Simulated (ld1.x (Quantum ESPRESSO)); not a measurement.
# Pseudopotential generation for N: RRKJ, PBEsol

Aim: build the potential from the settings below, then test how well it stands in for the atom: other configurations, scattering, ghost states and the plane-wave cutoff that it needs.

Program: ld1.x (Quantum ESPRESSO) 7.5. Reference atom: PBEsol, scalar-relativistic, spherical and spin-unpolarised. All values are calculated.

**1. Settings**

The settings as typed:

* element: nitrogen (N, Z = 7)
* type: norm-conserving RRKJ (Kleinman–Bylander form)
* frozen core: [He]
* valence charge: 5
* reference configuration: 2s2 2p3
* partial waves: 2s (bound): rc 0.75 bohr; 2p (bound): rc 1.20 bohr; 3d channel at 0.2 Ry: rc 1.05 bohr
* local potential: all-electron potential smoothed inside 0.85 bohr (lloc = -1)
* core correction: Bessel-smoothed model core, default radius (core density twice the valence density)

The nodes and maxima of the atom's own shells, from an earlier all-electron run, set the scale for the radii.

All-electron outer shells of the reference configuration (PBEsol, scalar-relativistic, ld1.x):

```csv
shell,level (eV),outermost node (bohr),outermost maximum (bohr)
1s,-383.09,–,0.15
2s,-18.46,0.32,1.02
2p,-7.04,–,0.98
```

**2. Generating the potential**

Input file N.in:

```
 &input
   title='N', zed=7., rel=1, dft='PBESOL', iswitch=3,
   config='[He] 2s2 2p3 3d-2',
   nld=3, rlderiv=1.30, eminld=-3.0, emaxld=5.0, deld=0.02
 /
 &inputp
   pseudotype=2, tm=.false., rho0=0.02, lloc=-1, rcloc=0.85,
   nlcc=.true., new_core_ps=.true.,
   file_pseudopw='N.UPF', file_wfcaegen='ae.wfc', file_wfcncgen='nc.wfc', file_beta='beta', file_chi='chi'
 /
3
2S  1  0   2.00   0.00  0.75  0.75  0.0
2P  2  1   3.00   0.00  1.20  1.20  0.0
3D  3  2  -2.00   0.20  1.05  1.05  0.0
 &test
   configts(1)='2s2 2p3'
 /
```

The run is started by

```console
$ ld1.x < N.in > N.out
```

The output, N.out (without the banner and most projector matrices):

```text
     Program LD1 v.7.5
     --------------------------- All-electron run ----------------------------

     N
     scalar relativistic calculation

     atomic number is  7.00
     dft =PBESOL   lsd =0 sic =0 latt =0  beta=0.20 tr2=1.0E-14
     Exchange-correlation= PBESOL
                           (   1   4  10   8   0   0   0)
     mesh =1085 r(mesh) =  99.89202 a.u. xmin = -7.00 dx = 0.01250
     1 Ry =  13.60569312 eV, c = 137.03599908

     n l     nl                  e(Ry)          e(Ha)          e(eV)
     1 0     1S 1( 2.00)       -28.1565       -14.0782      -383.0885
     2 0     2S 1( 2.00)        -1.3565        -0.6782       -18.4557
     2 1     2P 1( 3.00)        -0.5171        -0.2586        -7.0361

     final scf error:  9.3E-15 reached in  32 iterations

     Etot =    -108.483644 Ry,     -54.241822 Ha,   -1475.995173 eV

     Ekin =     108.209120 Ry,      54.104560 Ha,    1472.260086 eV
     Encl =    -255.679607 Ry,    -127.839804 Ha,   -3478.698271 eV
     Eh   =      51.672015 Ry,      25.836008 Ha,     703.033584 eV
     Exc  =     -12.685173 Ry,      -6.342587 Ha,    -172.590572 eV

     normalization and overlap integrals

     s(1S/1S) =  1.000000  <r> =   0.2302  <r2> =    0.0717  r(max) =   0.1483
     s(2S/2S) =  1.000000  <r> =   1.3234  <r2> =    2.1269  r(max) =   1.0167
     s(2P/2P) =  1.000000  <r> =   1.4836  <r2> =    2.9125  r(max) =   0.9793

     ------------------------ End of All-electron run ------------------------

     --------------------- Generating NC pseudopotential ---------------------

      Generating local potential from pseudized AE potential:
      Matching radius rcloc =   0.8500

      Local pseudo, rcloc= 0.843 Estimated cut-off energy=    33.58 Ry

      Computing core charge for nlcc:

       r > 0.41 : true rho core
      Core charge pseudized with two Bessel functions
      Integrated core pseudo-charge :   1.27

      Wfc   2S  rcut= 0.744  Estimated cut-off energy=       74.38 Ry
      Using 4 Bessel functions for this wfc, rho(0) = 0.020
      This function has    0 nodes for 0 < r <    0.744

      Wfc   2P  rcut= 1.196  Estimated cut-off energy=      122.17 Ry
      This function has    0 nodes for 0 < r <    1.196

      Wfc   3D  rcut= 1.056  Estimated cut-off energy=      198.23 Ry
      This function has    0 nodes for 0 < r <    1.056

     ------------------- End of pseudopotential generation -------------------

     [... the all-electron block is printed once more ...]


     Computing logarithmic derivative in   1.29740
     Computing logarithmic derivative in   1.29740
     Computing the partial wave expansion
     R is outside the sphere for l=    0 j= 0.00
     R is outside the sphere for l=    1 j= 0.00
     R is outside the sphere for l=    2 j= 0.00

     ---------------------- Testing the pseudopotential ----------------------

     N
     scalar relativistic calculation

     atomic number is  7.00   valence charge is  5.00
     dft =PBESOL   lsd =0 sic =0 latt =0  beta=0.20 tr2=1.0E-14
     mesh =1085 r(mesh) =  99.89202 xmin = -7.00 dx = 0.01250

     n l     nl             e AE (Ry)        e PS (Ry)    De AE-PS (Ry)
     1 0     2S   1( 2.00)       -1.35647       -1.35649        0.00002
     2 1     2P   1( 3.00)       -0.51714       -0.51715        0.00001

     eps = 3.5E-17  iter =  4

     Etot =    -108.483644 Ry,     -54.241822 Ha,   -1475.995173 eV
     Etotps =   -22.683068 Ry,     -11.341534 Ha,    -308.618865 eV

     Ekin =      12.783909 Ry,       6.391955 Ha,     173.933947 eV
     Encl =     -44.583334 Ry,     -22.291667 Ha,    -606.587165 eV
     Ehrt =      16.266369 Ry,       8.133185 Ha,     221.315231 eV
     Ecxc =      -7.990815 Ry,      -3.995407 Ha,    -108.720570 eV
     (Ecc =      -3.401372 Ry,      -1.700686 Ha,     -46.278019 eV)
     Epseu=       0.840802 Ry,       0.420401 Ha,      11.439692 eV

     ---------------------- End of pseudopotential test ----------------------
```

It took 0.69 s on 1 thread of Neoverse-V2, shared host. (Generation and the later configuration tests together.)

Partial waves on a coarse radial grid (AE all-electron, PS pseudo):

```tsv
r (bohr)	2s AE	2s PS	2p AE	2p PS
0.060	-0.3140	0.0231	0.0298	0.0141
0.120	-0.3876	0.0563	0.0980	0.0551
0.180	-0.3296	0.1052	0.1832	0.1192
0.240	-0.2046	0.1690	0.2729	0.2006
0.300	-0.0512	0.2424	0.3598	0.2925
0.360	0.1079	0.3194	0.4400	0.3876
0.420	0.2597	0.3967	0.5115	0.4793
0.480	0.3972	0.4740	0.5737	0.5622
0.540	0.5173	0.5522	0.6268	0.6325
0.600	0.6189	0.6302	0.6709	0.6885
0.660	0.7022	0.7041	0.7065	0.7301
0.720	0.7680	0.7680	0.7341	0.7585
0.780	0.8180	0.8180	0.7544	0.7759
0.840	0.8537	0.8537	0.7682	0.7848
0.900	0.8769	0.8769	0.7764	0.7875
0.960	0.8895	0.8895	0.7797	0.7859
1.020	0.8930	0.8930	0.7787	0.7815
1.080	0.8888	0.8888	0.7741	0.7749
1.140	0.8783	0.8783	0.7664	0.7666
1.200	0.8628	0.8628	0.7563	0.7563
1.260	0.8431	0.8431	0.7440	0.7440
1.320	0.8202	0.8202	0.7301	0.7301
1.380	0.7949	0.7949	0.7148	0.7148
1.440	0.7678	0.7678	0.6984	0.6984
1.500	0.7394	0.7394	0.6812	0.6812
1.560	0.7102	0.7102	0.6634	0.6634
```

**3. Configuration tests**

Input file N.test.in:

```
 &input
   title='N', zed=7., rel=1, dft='PBESOL', iswitch=2,
   config='[He] 2s2 2p3 3d-2'
 /
 &test
   file_pseudo='N.UPF', nconf=8,
   configts(1)='2s2 2p3',
   configts(2)='2s2 2p2',
   configts(3)='2s2 2p1',
   configts(4)='2s2 2p0',
   configts(5)='2s1 2p4',
   configts(6)='2s0 2p5',
   configts(7)='2s2 2p3.3',
   configts(8)='2s1 2p3'
 /
```

The run is started by

```console
$ ld1.x < N.test.in > N.test.out
```

N.test.out, the pseudopotential blocks:

```text
     ---------------------- Testing the pseudopotential ----------------------

     N
     scalar relativistic calculation

     atomic number is  7.00   valence charge is  5.00
     dft =PBESOL   lsd =0 sic =0 latt =0  beta=0.20 tr2=1.0E-14
     mesh =1085 r(mesh) =  99.89202 xmin = -7.00 dx = 0.01250

     n l     nl             e AE (Ry)        e PS (Ry)    De AE-PS (Ry)
     1 0     2S   1( 2.00)       -1.35647       -1.35649        0.00002
     2 1     2P   1( 3.00)       -0.51714       -0.51715        0.00001

     eps = 4.8E-15  iter = 21

     Etot =    -108.483644 Ry,     -54.241822 Ha,   -1475.995173 eV
     Etotps =   -22.683068 Ry,     -11.341534 Ha,    -308.618858 eV

     Ekin =      12.783910 Ry,       6.391955 Ha,     173.933956 eV
     Encl =     -44.583335 Ry,     -22.291667 Ha,    -606.587168 eV
     Ehrt =      16.266370 Ry,       8.133185 Ha,     221.315232 eV
     Ecxc =      -7.990815 Ry,      -3.995407 Ha,    -108.720570 eV
     (Ecc =      -3.401372 Ry,      -1.700686 Ha,     -46.278019 eV)
     Epseu=       0.840802 Ry,       0.420401 Ha,      11.439692 eV

     ---------------------- End of pseudopotential test ----------------------

     ---------------------- Testing the pseudopotential ----------------------

     N
     scalar relativistic calculation

     atomic number is  7.00   valence charge is  5.00
     dft =PBESOL   lsd =0 sic =0 latt =0  beta=0.20 tr2=1.0E-14
     mesh =1085 r(mesh) =  99.89202 xmin = -7.00 dx = 0.01250

     n l     nl             e AE (Ry)        e PS (Ry)    De AE-PS (Ry)
     1 0     2S   1( 2.00)       -2.37440       -2.37417       -0.00022
     2 1     2P   1( 2.00)       -1.51394       -1.51281       -0.00113

     eps = 9.0E-15  iter = 10

     Etot =    -107.489880 Ry,     -53.744940 Ha,   -1462.474315 eV
     Etotps =   -21.689621 Ry,     -10.844810 Ha,    -295.102322 eV
     dEtot_ae =       0.993765 Ry
     dEtot_ps =       0.993447 Ry,   Delta E=       0.000318 Ry

     Ekin =      11.087306 Ry,       5.543653 Ha,     150.850478 eV
     Encl =     -38.362008 Ry,     -19.181004 Ha,    -521.941714 eV
     Ehrt =      11.529547 Ry,       5.764773 Ha,     156.867476 eV
     Ecxc =      -7.217498 Ry,      -3.608749 Ha,     -98.199060 eV
     (Ecc =      -3.401372 Ry,      -1.700686 Ha,     -46.278019 eV)
     Epseu=       1.273033 Ry,       0.636517 Ha,      17.320498 eV

     ---------------------- End of pseudopotential test ----------------------

     ---------------------- Testing the pseudopotential ----------------------

     N
     scalar relativistic calculation

     atomic number is  7.00   valence charge is  5.00
     dft =PBESOL   lsd =0 sic =0 latt =0  beta=0.20 tr2=1.0E-14
     mesh =1085 r(mesh) =  99.89202 xmin = -7.00 dx = 0.01250

     n l     nl             e AE (Ry)        e PS (Ry)    De AE-PS (Ry)
     1 0     2S   1( 2.00)       -3.59861       -3.59524       -0.00338
     2 1     2P   1( 1.00)       -2.74620       -2.73874       -0.00746  !

     eps = 3.4E-15  iter = 11

     Etot =    -105.377725 Ry,     -52.688863 Ha,   -1433.736992 eV
     Etotps =   -19.581017 Ry,      -9.790508 Ha,    -266.413302 eV
     dEtot_ae =       3.105919 Ry
     dEtot_ps =       3.102051 Ry,   Delta E=       0.003868 Ry

     Ekin =       8.042622 Ry,       4.021311 Ha,     109.425447 eV
     Encl =     -30.326141 Ry,     -15.163071 Ha,    -412.608169 eV
     Ehrt =       6.985683 Ry,       3.492842 Ha,      95.045060 eV
     Ecxc =      -6.260057 Ry,      -3.130028 Ha,     -85.172414 eV
     (Ecc =      -3.401372 Ry,      -1.700686 Ha,     -46.278019 eV)
     Epseu=       1.976876 Ry,       0.988438 Ha,      26.896773 eV

     ---------------------- End of pseudopotential test ----------------------

     ---------------------- Testing the pseudopotential ----------------------

     N
     scalar relativistic calculation

     atomic number is  7.00   valence charge is  5.00
     dft =PBESOL   lsd =0 sic =0 latt =0  beta=0.20 tr2=1.0E-14
     mesh =1085 r(mesh) =  99.89202 xmin = -7.00 dx = 0.01250

     n l     nl             e AE (Ry)        e PS (Ry)    De AE-PS (Ry)
     1 0     2S   1( 2.00)       -4.98722       -4.97276       -0.01446  !
     2 1     2P   1( 0.00)       -4.17580       -4.14875       -0.02706  !

     eps = 6.1E-15  iter =  9

     Etot =    -101.931767 Ry,     -50.965884 Ha,   -1386.852346 eV
     Etotps =   -16.150653 Ry,      -8.075327 Ha,    -219.740829 eV
     dEtot_ae =       6.551877 Ry
     dEtot_ps =       6.532415 Ry,   Delta E=       0.019462 Ry

     Ekin =       3.564732 Ry,       1.782366 Ha,      48.500653 eV
     Encl =     -20.725218 Ry,     -10.362609 Ha,    -281.980962 eV
     Ehrt =       3.244974 Ry,       1.622487 Ha,      44.150121 eV
     Ecxc =      -5.200768 Ry,      -2.600384 Ha,     -70.760052 eV
     (Ecc =      -3.401372 Ry,      -1.700686 Ha,     -46.278019 eV)
     Epseu=       2.965627 Ry,       1.482814 Ha,      40.349412 eV

     ---------------------- End of pseudopotential test ----------------------

     ---------------------- Testing the pseudopotential ----------------------

     N
     scalar relativistic calculation

     atomic number is  7.00   valence charge is  5.00
     dft =PBESOL   lsd =0 sic =0 latt =0  beta=0.20 tr2=1.0E-14
     mesh =1085 r(mesh) =  99.89202 xmin = -7.00 dx = 0.01250

     n l     nl             e AE (Ry)        e PS (Ry)    De AE-PS (Ry)
     1 0     2S   1( 1.00)       -1.38978       -1.38944       -0.00034
     2 1     2P   1( 4.00)       -0.54835       -0.54864        0.00029

     eps = 7.4E-15  iter = 21

     Etot =    -107.643238 Ry,     -53.821619 Ha,   -1464.560865 eV
     Etotps =   -21.842965 Ry,     -10.921483 Ha,    -297.188680 eV
     dEtot_ae =       0.840406 Ry
     dEtot_ps =       0.840103 Ry,   Delta E=       0.000304 Ry

     Ekin =      15.089635 Ry,       7.544818 Ha,     205.304949 eV
     Encl =     -44.561007 Ry,     -22.280503 Ha,    -606.283384 eV
     Ehrt =      16.088713 Ry,       8.044356 Ha,     218.898088 eV
     Ecxc =      -7.954614 Ry,      -3.977307 Ha,    -108.228043 eV
     (Ecc =      -3.401372 Ry,      -1.700686 Ha,     -46.278019 eV)
     Epseu=      -0.505692 Ry,      -0.252846 Ha,      -6.880290 eV

     ---------------------- End of pseudopotential test ----------------------

     ---------------------- Testing the pseudopotential ----------------------

     N
     scalar relativistic calculation

     atomic number is  7.00   valence charge is  5.00
     dft =PBESOL   lsd =0 sic =0 latt =0  beta=0.20 tr2=1.0E-14
     mesh =1085 r(mesh) =  99.89202 xmin = -7.00 dx = 0.01250

     n l     nl             e AE (Ry)        e PS (Ry)    De AE-PS (Ry)
     1 0     2S   1( 0.00)       -1.42028       -1.41933       -0.00094
     2 1     2P   1( 5.00)       -0.57697       -0.57739        0.00042

     eps = 7.2E-15  iter = 12

     Etot =    -106.800849 Ry,     -53.400424 Ha,   -1453.099576 eV
     Etotps =   -21.001569 Ry,     -10.500784 Ha,    -285.740898 eV
     dEtot_ae =       1.682795 Ry
     dEtot_ps =       1.681499 Ry,   Delta E=       0.001296 Ry

     Ekin =      17.420506 Ry,       8.710253 Ha,     237.018065 eV
     Encl =     -44.561248 Ry,     -22.280624 Ha,    -606.286670 eV
     Ehrt =      15.928277 Ry,       7.964139 Ha,     216.715250 eV
     Ecxc =      -7.925531 Ry,      -3.962765 Ha,    -107.832340 eV
     (Ecc =      -3.401372 Ry,      -1.700686 Ha,     -46.278019 eV)
     Epseu=      -1.863573 Ry,      -0.931787 Ha,     -25.355204 eV

     ---------------------- End of pseudopotential test ----------------------

     ---------------------- Testing the pseudopotential ----------------------

     N
     scalar relativistic calculation

     atomic number is  7.00   valence charge is  5.00
     dft =PBESOL   lsd =0 sic =0 latt =0  beta=0.20 tr2=1.0E-14
     mesh =1085 r(mesh) =  99.89202 xmin = -7.00 dx = 0.01250

     n l     nl             e AE (Ry)        e PS (Ry)    De AE-PS (Ry)
     1 0     2S   1( 2.00)       -1.10263       -1.10258       -0.00005
     2 1     2P   1( 3.30)       -0.27380       -0.27382        0.00002

     eps = 8.8E-16  iter = 20

     Etot =    -108.601532 Ry,     -54.300766 Ha,   -1477.599118 eV
     Etotps =   -22.800966 Ry,     -11.400483 Ha,    -310.222951 eV
     dEtot_ae =      -0.117888 Ry
     dEtot_ps =      -0.117899 Ry,   Delta E=       0.000011 Ry

     Ekin =      13.046478 Ry,       6.523239 Ha,     177.506372 eV
     Encl =     -46.035081 Ry,     -23.017541 Ha,    -626.339186 eV
     Ehrt =      17.595668 Ry,       8.797834 Ha,     239.401263 eV
     Ecxc =      -8.171558 Ry,      -4.085779 Ha,    -111.179716 eV
     (Ecc =      -3.401372 Ry,      -1.700686 Ha,     -46.278019 eV)
     Epseu=       0.763527 Ry,       0.381764 Ha,      10.388315 eV

     ---------------------- End of pseudopotential test ----------------------

     ---------------------- Testing the pseudopotential ----------------------

     N
     scalar relativistic calculation

     atomic number is  7.00   valence charge is  5.00
     dft =PBESOL   lsd =0 sic =0 latt =0  beta=0.20 tr2=1.0E-14
     mesh =1085 r(mesh) =  99.89202 xmin = -7.00 dx = 0.01250

     n l     nl             e AE (Ry)        e PS (Ry)    De AE-PS (Ry)
     1 0     2S   1( 1.00)       -2.38344       -2.38373        0.00029
     2 1     2P   1( 3.00)       -1.52190       -1.52222        0.00032

     eps = 8.1E-15  iter = 10

     Etot =    -106.628866 Ry,     -53.314433 Ha,   -1450.759623 eV
     Etotps =   -20.828163 Ry,     -10.414081 Ha,    -283.381590 eV
     dEtot_ae =       1.854779 Ry
     dEtot_ps =       1.854905 Ry,   Delta E=      -0.000126 Ry

     Ekin =      13.762475 Ry,       6.881237 Ha,     187.248011 eV
     Encl =     -38.583590 Ry,     -19.291795 Ha,    -524.956479 eV
     Ehrt =      11.480796 Ry,       5.740398 Ha,     156.204183 eV
     Ecxc =      -7.212006 Ry,      -3.606003 Ha,     -98.124343 eV
     (Ecc =      -3.401372 Ry,      -1.700686 Ha,     -46.278019 eV)
     Epseu=      -0.275838 Ry,      -0.137919 Ha,      -3.752963 eV

     ---------------------- End of pseudopotential test ----------------------
```

Excitation and ionisation energies from 2s2 2p3, with the error of the potential.

| valence configuration | charge | ΔE all-electron (eV) | error AE − PS (meV) |
| --- | --- | --- | --- |
| 2s2 2p2 | +1 | 13.521 | +4.3 |
| 2s2 2p1 | +2 | 42.258 | +53 |
| 2s2 2p0 | +3 | 89.143 | +265 |
| 2s1 2p4 | 0 | 11.434 | +4.1 |
| 2s0 2p5 | 0 | 22.896 | +18 |
| 2s2 2p3.3 | -0.3 | -1.604 | +0.1 |
| 2s1 2p3 | +1 | 25.236 | -1.7 |

**4. Logarithmic derivatives**

Taken from the files of the generation run. The phase is arctan(r·u′/u) with u = r·R, unwrapped, with energies in Ry. A pole is an energy at which the radial function vanishes at the test radius. The pseudo phase is shifted by a multiple of π to meet the all-electron one at the reference energy. Levels narrower than the energy grid can be missing from the poles. The last column is the largest difference on the grid between −1 and +1 Ry.

```tsv
channel	radius (bohr)	reference (Ry)	poles AE	poles PS	window around the reference with phases within 0.05 rad (Ry)	largest difference near zero (rad)
s	1.30	-1.36	3.21	3.11	the whole range	0.002
p	1.30	-0.52	2.85	2.91	the whole range	0.002
d	1.30	0.20	none	none	the whole range	0.000
```

Phases (rad) along the scan:

```tsv
E (Ry)	s AE	s PS	d AE	d PS
-3.00	0.627	0.626	1.244	1.244
-2.52	0.381	0.380	1.230	1.230
-2.04	0.033	0.032	1.215	1.215
-1.56	-0.374	-0.374	1.198	1.198
-1.08	-0.729	-0.729	1.179	1.179
-0.60	-0.982	-0.983	1.157	1.157
-0.12	-1.152	-1.153	1.131	1.131
0.36	-1.270	-1.272	1.101	1.101
0.84	-1.354	-1.357	1.066	1.066
1.32	-1.418	-1.421	1.023	1.023
1.80	-1.468	-1.472	0.970	0.971
2.28	-1.509	-1.513	0.905	0.905
2.76	-1.543	-1.548	0.821	0.821
3.24	-1.572	-1.579	0.712	0.712
3.72	-1.599	-1.606	0.567	0.568
4.20	-1.622	-1.631	0.378	0.379
4.68	-1.645	-1.655	0.137	0.139
```

**5. Plane-wave convergence, by spherical Bessel functions**

A separate test, outside the generator: the pseudo-atom's Hamiltonian at the reference potential is diagonalised in spherical Bessel functions j_l(qr) that vanish at 20 bohr, with q² up to the cutoff.

All-electron valence levels (Ry): 2s -1.3565, 2p -0.5171. The lowest levels of each channel (Ry) by cutoff; the last column sums, over occupied levels, occupation times the distance from the level at 400 Ry. A positive value at high cutoff is not a bound level.

```tsv
cutoff (Ry)	s #1	p #1	d #1	f #1	Σ f·Δε (mRy)
8	-1.2071	-0.1128	0.0771	0.1195	1511.9
15	-1.2201	-0.2478	0.0771	0.1195	1080.7
25	-1.2748	-0.3744	0.0771	0.1195	591.9
40	-1.3298	-0.4721	0.0771	0.1195	188.7
55	-1.3453	-0.5077	0.0771	0.1195	50.9
80	-1.3494	-0.5170	0.0771	0.1195	14.9
110	-1.3500	-0.5172	0.0771	0.1195	13.1
160	-1.3517	-0.5172	0.0771	0.1195	9.6
230	-1.3554	-0.5172	0.0771	0.1195	2.2
260	-1.3561	-0.5172	0.0771	0.1195	0.7
350	-1.3565	-0.5172	0.0771	0.1195	0.0
400	-1.3565	-0.5172	0.0771	0.1195	0.0
```

The sum stays within 10 mRy from 160 Ry and within 1 mRy from 260 Ry. The sum leaves out empty levels, which can need more. Ghost test: no level below the all-electron spectrum of its channel (s, p, d, f tested).

**6. Results**

| quantity | value |
| --- | --- |
| cutoffs for 10 and 1 mRy, occupied levels | 160 Ry and 260 Ry |
| bound ghosts | none found |
| largest test error (AE − PS) | +265 meV, for 2s2 2p0 |
| largest phase difference near zero energy, channels read | 0.002 rad |

By total energies transferability is fair for so large an energy: the largest error is 265 meV on 89.1 eV, for 2s2 2p0. That test lies far up in energy; among those under 40 eV, nearer to bonding, the largest error is 18 meV. The potential is very hard: the looser tolerance needs 160 Ry. The slowest occupied level is 2s: taken alone it needs 260 Ry to come within 1 mRy, against 80 Ry for 2p. The Bessel-basis test finds no level below the valence levels. Near zero energy the phases of the channels with partial waves agree within 0.002 rad. All of this concerns the isolated atom, not yet a solid.
